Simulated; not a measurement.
# SnPbSe2: the cost of one run

Program: an electronic-structure code. Level of theory: DFT PBE, scalar-relativistic, plane waves, PAW. These are calculated values, not measurements.

## 1. The starting structure

The cell holds 16 atoms (Pb4Se8Sn4): a = 7.046 Å, b = 7.046 Å, c = 7.046 Å, α = 60.00°, β = 60.00°, γ = 60.00°.

The sites of an ideal rock salt lattice, at a guessed lattice constant, take 4 Sn, 4 Pb; 8 Se (sublattices apart by semicolons), with a shake of 0.02 Å. Warren-Cowley parameters of the first shell (negative: unlike neighbours preferred): Pb-Sn +0.00. In a cell this small the draw can fall short of the order aimed at.

As a file:

```xyz
16
Lattice="-4.9825 4.9825 0.0000 -4.9825 0.0000 4.9825 0.0000 4.9825 4.9825" Properties=species:S:1:pos:R:3 pbc="T T T"
Se   -7.4705    7.4793    7.4923
Se   -4.9884    4.9396    7.4861
Se   -4.9846    7.4764    5.0070
Se   -7.4687    4.9842    4.9658
Se   -2.5008    4.9905    4.9823
Se   -5.0058    2.5165    5.0005
Se   -4.9818    5.0167    2.5075
Se   -2.5066    2.4583    2.4779
Sn   -4.9902    4.9989    9.9234
Sn   -4.9776    2.4768    2.5184
Sn   -7.4786    4.9983    7.4653
Sn   -2.4856    2.4852    4.9566
Pb   -2.4947    7.4476    4.9945
Pb   -2.4991    0.0110    2.5083
Pb   -4.9606    2.5203    7.4622
Pb   -4.9987    4.9780    4.9729
```

## 2. Relaxing on a coarse mesh

A cheap relaxation: coarse mesh, no symmetry, loose thresholds.

Contents of input.yaml:

```yaml
crystal:
  lattice:
    - [-4.9825, 4.9825, 0.0]
    - [-4.9825, 0.0, 4.9825]
    - [0.0, 4.9825, 4.9825]
  atoms:
    - { symbol: Se, position: [0.7483657115, 0.7509849225, 0.7527451945] }
    - { symbol: Se, position: [0.2450354766, 0.7561411698, 0.746345776] }
    - { symbol: Se, position: [0.7480161783, 0.2524111309, 0.7525108936] }
    - { symbol: Se, position: [0.7513503752, 0.7476458457, 0.2489987115] }
    - { symbol: Se, position: [0.2517770818, 0.2501369577, 0.7498301975] }
    - { symbol: Se, position: [0.253067031, 0.7516164261, 0.2520036298] }
    - { symbol: Se, position: [0.7517366954, 0.248122834, 0.2551327588] }
    - { symbol: Se, position: [0.2495667106, 0.2535053817, 0.2438181747] }
    - { symbol: Sn, position: [0.0065933102, 0.9949562026, 0.9966986564] }
    - { symbol: Sn, position: [0.4953250674, 0.5036844354, 0.001771264] }
    - { symbol: Sn, position: [0.5029292203, 0.998052725, 0.5002435518] }
    - { symbol: Sn, position: [0.0014242146, 0.4974494835, 0.4973577823] }
    - { symbol: Pb, position: [0.4965196335, 0.0041665278, 0.9982362409] }
    - { symbol: Pb, position: [0.0001716997, 0.5013999604, 0.0020311456] }
    - { symbol: Pb, position: [0.0018728674, 0.993737613, 0.5039504315] }
    - { symbol: Pb, position: [0.5021343449, 0.5011124015, 0.4969634154] }
  symmetry: { detect: false }
basis:
  ecutwfc: 420
kpoints:
  mp_grid: { grid: [2, 2, 2], shift: [0.5, 0.5, 0.5] }
hamiltonian:
  xc: pbe
scf:
  occupations: { method: gaussian, width: 0.1 }
  lower_state_search: "off"
output:
  forces: true
  stress: true
  eigenvalues: true
relax:
  adjacent_minimum: "off"
  f_tol: 0.04
  max_steps: 50
  cell: { stress_tol: 0.3 }
```

Launch:

```console
dft run input.yaml --threads 4 --pin off --max-ram 9216MiB --backend cpu --events-out ev --progress --plain --runs-dir out
```

**Question.** How long does this run take on 4 threads of Intel Xeon 6975P-C (Granite Rapids), shared host, and how much memory does it need?

About 89 s, with a peak of 1.6 GiB.
